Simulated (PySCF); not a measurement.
**C7H14 (gem-dimethylcyclopentane): levels of theory compared**

Wanted: a comparison of 6 runs (B2PLYP/def2-SVP, B3LYP/def2-SVP, BHLYP/def2-SVP, CAM-B3LYP/def2-SVP, M06-L/def2-SVP, wB97X/def2-SVP) of C7H14 (gem-dimethylcyclopentane). The job is set up through a Python script.

Program for the calculation: PySCF 2.14.0.

## 1. The system as given

C7H14 has 21 atoms, charge 0, and is taken as a singlet. SMILES: `CC1(C)CCCC1`. The coordinates come from a PBE0-D4/def2-TZVP relaxation. This is one conformer, not always the lowest.

Some bond lengths: C1–C2 1.527 Å, C2–C3 1.519 Å, C2–C4 1.534 Å, C4–C5 1.533 Å, C5–C6 1.546 Å, C2–C7 1.534 Å, C6–C7 1.532 Å, C1–H8 1.094 Å, C1–H9 1.094 Å, C1–H10 1.093 Å, C3–H11 1.094 Å, C3–H12 1.094 Å, C3–H13 1.094 Å, C4–H14 1.093 Å, C4–H15 1.095 Å, C5–H16 1.092 Å. Some angles: C1–C2–C3 109.7°, C1–C2–C4 110.4°, C1–C2–C7 110.4°, C3–C2–C4 112.5°, C3–C2–C7 112.5°, C4–C2–C7 101.0°, C2–C4–C5 105.4°, C4–C5–C6 105.6°, C5–C6–C7 105.5°, C2–C7–C6 105.4°.

## 2. The energy at B2PLYP/def2-SVP (run 1)

Contents of input.py:

```python
# gem-dimethylcyclopentane
from pyscf import gto, dft, mp

mol = gto.M(
    atom='''
C     -1.192050    -1.220800    -0.099170
C     -0.558380     0.130110     0.223680
C     -1.584100     1.031350     0.889360
C      0.699510    -0.059400     1.080360
C      1.791520    -0.515610     0.106440
C      1.358420     0.013680    -1.279710
C      0.039950     0.757250    -1.041470
H     -2.043940    -1.098290    -0.774000
H     -1.553240    -1.707170     0.811380
H     -0.483550    -1.900110    -0.579280
H     -1.953950     0.589620     1.819340
H     -2.446420     1.197740     0.237040
H     -1.151250     2.006640     1.129490
H      0.542230    -0.759020     1.905900
H      0.970160     0.905130     1.523400
H      1.868720    -1.605210     0.093620
H      2.773810    -0.141630     0.401360
H      1.214850    -0.814100    -1.977980
H      2.112190     0.664940    -1.726240
H     -0.640650     0.707510    -1.895900
H      0.236150     1.817390    -0.847630
''',
    verbose=3,
    max_memory=1860,
    basis='def2-svp',
    charge=0,
)

myscf = dft.RKS(mol)
myscf.xc = '0.53*HF + 0.47*B88, 0.73*LYP'
myscf.grids.level = 5
myscf.conv_tol = 1e-10
myscf.kernel()
if not myscf.converged:
    myscf = myscf.newton().run(myscf.mo_coeff, myscf.mo_occ)

pt = mp.MP2(myscf, frozen=7).run()
energy = myscf.e_tot + 0.27 * pt.e_corr
print('PT2 part  %.8f' % (0.27 * pt.e_corr))
print('E = %.10f Eh' % energy)
```

Run with:

```sh
$ OMP_NUM_THREADS=1 python input.py
```

Standard output:

```text
converged SCF energy = -274.316878305796
E(RMP2) = -275.538031390246  E_corr = -1.22115308445054
E(SCS-RMP2) = -275.534407516438  E_corr = -1.21752921064245
PT2 part  -0.32971133
E = -274.6465896386 Eh
```

It took 86 s on 1 thread of Intel Xeon at 2.70GHz, shared host; peak memory 1.4 GiB.

## 3. A single-point energy at B3LYP/def2-SVP (run 2)

Contents of job.py:

```python
from pyscf import gto, dft

mol = gto.M(
    atom=[
    ('C', (-1.192050, -1.220800, -0.099170)),
    ('C', (-0.558380, 0.130110, 0.223680)),
    ('C', (-1.584100, 1.031350, 0.889360)),
    ('C', (0.699510, -0.059400, 1.080360)),
    ('C', (1.791520, -0.515610, 0.106440)),
    ('C', (1.358420, 0.013680, -1.279710)),
    ('C', (0.039950, 0.757250, -1.041470)),
    ('H', (-2.043940, -1.098290, -0.774000)),
    ('H', (-1.553240, -1.707170, 0.811380)),
    ('H', (-0.483550, -1.900110, -0.579280)),
    ('H', (-1.953950, 0.589620, 1.819340)),
    ('H', (-2.446420, 1.197740, 0.237040)),
    ('H', (-1.151250, 2.006640, 1.129490)),
    ('H', (0.542230, -0.759020, 1.905900)),
    ('H', (0.970160, 0.905130, 1.523400)),
    ('H', (1.868720, -1.605210, 0.093620)),
    ('H', (2.773810, -0.141630, 0.401360)),
    ('H', (1.214850, -0.814100, -1.977980)),
    ('H', (2.112190, 0.664940, -1.726240)),
    ('H', (-0.640650, 0.707510, -1.895900)),
    ('H', (0.236150, 1.817390, -0.847630)),
],
    verbose=3,
    basis='def2-svp',
    max_memory=1860,
    charge=0,
    spin=0,
)

myscf = dft.RKS(mol, xc='b3lyp')
myscf.conv_tol = 1e-10
myscf.grids.level = 5
myscf.kernel()
if not myscf.converged:
    myscf = myscf.newton().run(myscf.mo_coeff, myscf.mo_occ)

e_final = myscf.e_tot
print(f'total energy: {e_final:.8f} hartree')
```

Run with:

```sh
$ OMP_NUM_THREADS=1 python job.py
```

Standard output:

```text
converged SCF energy = -274.985222213393
total energy: -274.98522221 hartree
```

Wall time 91 s (1 thread of Intel Xeon at 2.70GHz, shared host); peak memory 1.4 GiB.

Runs 3 to 5 aren't shown in full; the table further down has their settings and results.

## 4. A single-point energy at wB97X/def2-SVP (run 6)

Contents of input.py:

```python
from pyscf import gto, dft

mol = gto.Mole()
mol.atom = '''
C       -1.192050      -1.220800      -0.099170
C       -0.558380       0.130110       0.223680
C       -1.584100       1.031350       0.889360
C        0.699510      -0.059400       1.080360
C        1.791520      -0.515610       0.106440
C        1.358420       0.013680      -1.279710
C        0.039950       0.757250      -1.041470
H       -2.043940      -1.098290      -0.774000
H       -1.553240      -1.707170       0.811380
H       -0.483550      -1.900110      -0.579280
H       -1.953950       0.589620       1.819340
H       -2.446420       1.197740       0.237040
H       -1.151250       2.006640       1.129490
H        0.542230      -0.759020       1.905900
H        0.970160       0.905130       1.523400
H        1.868720      -1.605210       0.093620
H        2.773810      -0.141630       0.401360
H        1.214850      -0.814100      -1.977980
H        2.112190       0.664940      -1.726240
H       -0.640650       0.707510      -1.895900
H        0.236150       1.817390      -0.847630
'''
mol.verbose = 4
mol.max_memory = 1860
mol.basis = 'def2-svp'
mol.spin = 0
mol.build()

mf = dft.RKS(mol, xc='wb97x')
mf.grids.level = 5
mf.conv_tol = 1e-10
mf.kernel()
if not mf.converged:
    mf = mf.newton().run(mf.mo_coeff, mf.mo_occ)

etot = mf.e_tot
print('E = %.10f Eh' % etot)
```

Run with:

```sh
$ OMP_NUM_THREADS=1 python input.py
```

Standard output:

```text
PySCF version 2.14.0

[... 88 lines left out ...]
converged SCF energy = -274.922284788736
E = -274.9222847887 Eh
```

Run time: 2.7 min. Hardware: 1 thread of Intel Xeon at 2.70GHz, shared host; peak memory 1.4 GiB.

## 5. All runs side by side

| run | level | frozen core orbitals | energy (Eh) | dipole moment (D) | HOMO energy (eV) | LUMO energy (eV) | wall time |
| --- | --- | --- | --- | --- | --- | --- | --- |
| 1 | B2PLYP/def2-SVP | 7 | -274.646590 | 0.02 | -9.72 | 2.51 | 86 s |
| 2 | B3LYP/def2-SVP | – | -274.985222 | 0.03 | -8.25 | 1.19 | 91 s |
| 3 | BHLYP/def2-SVP | – | -274.802729 | 0.02 | -9.77 | 2.22 | 72 s |
| 4 | CAM-B3LYP/def2-SVP | – | -274.811017 | 0.02 | -9.86 | 2.38 | 2.7 min |
| 5 | M06-L/def2-SVP | – | -274.945413 | 0.01 | -7.34 | 1.51 | 2.6 min |
| 6 | wB97X/def2-SVP | – | -274.922285 | 0.02 | -10.89 | 3.53 | 2.7 min |

## 6. Outcome

| quantity | value |
| --- | --- |
| run 6: total energy | -274.92228 Eh |
| run 6: dipole moment | 0.02 D |
| run 6: HOMO energy | -10.89 eV |
| run 6: LUMO energy | 3.53 eV |
| run 6: HOMO–LUMO gap | 14.42 eV |

In words: The HOMO–LUMO gap runs from 8.86 eV (M06-L/def2-SVP) to 14.42 eV (wB97X/def2-SVP). Totals of different functionals can't be ranked against each other. All runs together took 12 min, the longest 2.7 min.
